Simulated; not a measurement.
# Li3LaSb2: the cost of one run

The runs shown are made with an electronic-structure code. PAW datasets, plane waves. The values are computed, spin-unpolarised, and not measurements.

### 1 The structure to begin with

The unstrained cell was relaxed with r2SCAN; in each strained cell the atoms were relaxed again with r2SCAN. Names of k-points are those of the unstrained zone, where strain can split equivalent points. First state: no strain.

The symmetry is P-3m1 (No. 164, trigonal); conventional cell a = 4.640 Å, c = 7.481 Å, 23.25 Å³ an atom. Li has 6 Li at 2.88 Å and 6 Sb at 3.23 Å and 2 La at 3.74 Å; Li has 4 Sb at 2.78–2.86 Å and 3 Li at 2.88 Å and 3 La at 3.79 Å; La has 6 Sb at 3.30 Å and 8 Li at 3.74–3.79 Å; Sb has 7 Li at 2.78–3.23 Å and 3 La at 3.30 Å.

As a file:

```cif
data_structure
_symmetry_space_group_name_H-M 'P 1'
_symmetry_Int_Tables_number 1
_cell_length_a 4.6402
_cell_length_b 4.6402
_cell_length_c 7.4809
_cell_angle_alpha 90.000
_cell_angle_beta 90.000
_cell_angle_gamma 120.000
_cell_volume 139.49
loop_
_atom_site_label
_atom_site_type_symbol
_atom_site_fract_x
_atom_site_fract_y
_atom_site_fract_z
_atom_site_occupancy
Li1 Li 0.00000 0.00000 0.50000 1
Li2 Li 0.66667 0.33333 0.35868 1
Li3 Li 0.33333 0.66667 0.64132 1
La1 La 0.00000 0.00000 0.00000 1
Sb1 Sb 0.33333 0.66667 0.25862 1
Sb2 Sb 0.66667 0.33333 0.74138 1
```

### 2 No strain: PBE

Input file input.yaml:

```yaml
crystal:
  lattice:
    - [4.6401650701, 0.0, 0.0]
    - [-2.3200825351, 4.0185008285, 0.0]
    - [0.0, 0.0, 7.480929745]
  atoms:
    - { symbol: Li, position: [0.0, 0.0, 0.5] }
    - { symbol: Li, position: [0.6666666667, 0.3333333333, 0.3586837855] }
    - { symbol: Li, position: [0.3333333333, 0.6666666667, 0.6413162145] }
    - { symbol: La, position: [0.0, 0.0, 0.0] }
    - { symbol: Sb, position: [0.3333333333, 0.6666666667, 0.2586207378] }
    - { symbol: Sb, position: [0.6666666667, 0.3333333333, 0.7413792622] }
kpoints:
  mp_grid: { grid: [6, 6, 4] }
  band_path:
    path:
      - [0.0, 0.0, 0.0]
      - [0.5, 0.0, 0.0]
      - [0.3333333333, 0.3333333333, 0.0]
      - [0.0, 0.0, 0.5]
      - [0.5, 0.0, 0.5]
      - [0.3333333333, 0.3333333333, 0.5]
      - [0.0, 0.5, 0.5]
    npoints: 1
hamiltonian:
  xc: pbe
scf:
  occupations: { method: fermi_dirac, width: 0.02 }
  n_extra_bands: 5
output:
  forces: true
  stress: true
  eigenvalues: true
```

Started as:

```console
$ dft run input.yaml --threads 4 --pin off --max-ram 4608MiB --backend cpu --events-out ev --progress --plain --runs-dir out
```

What time and memory should one allow on 4 threads of Arm Neoverse V2, shared host?

About 2.2 s, with a peak of 0.51 GiB.
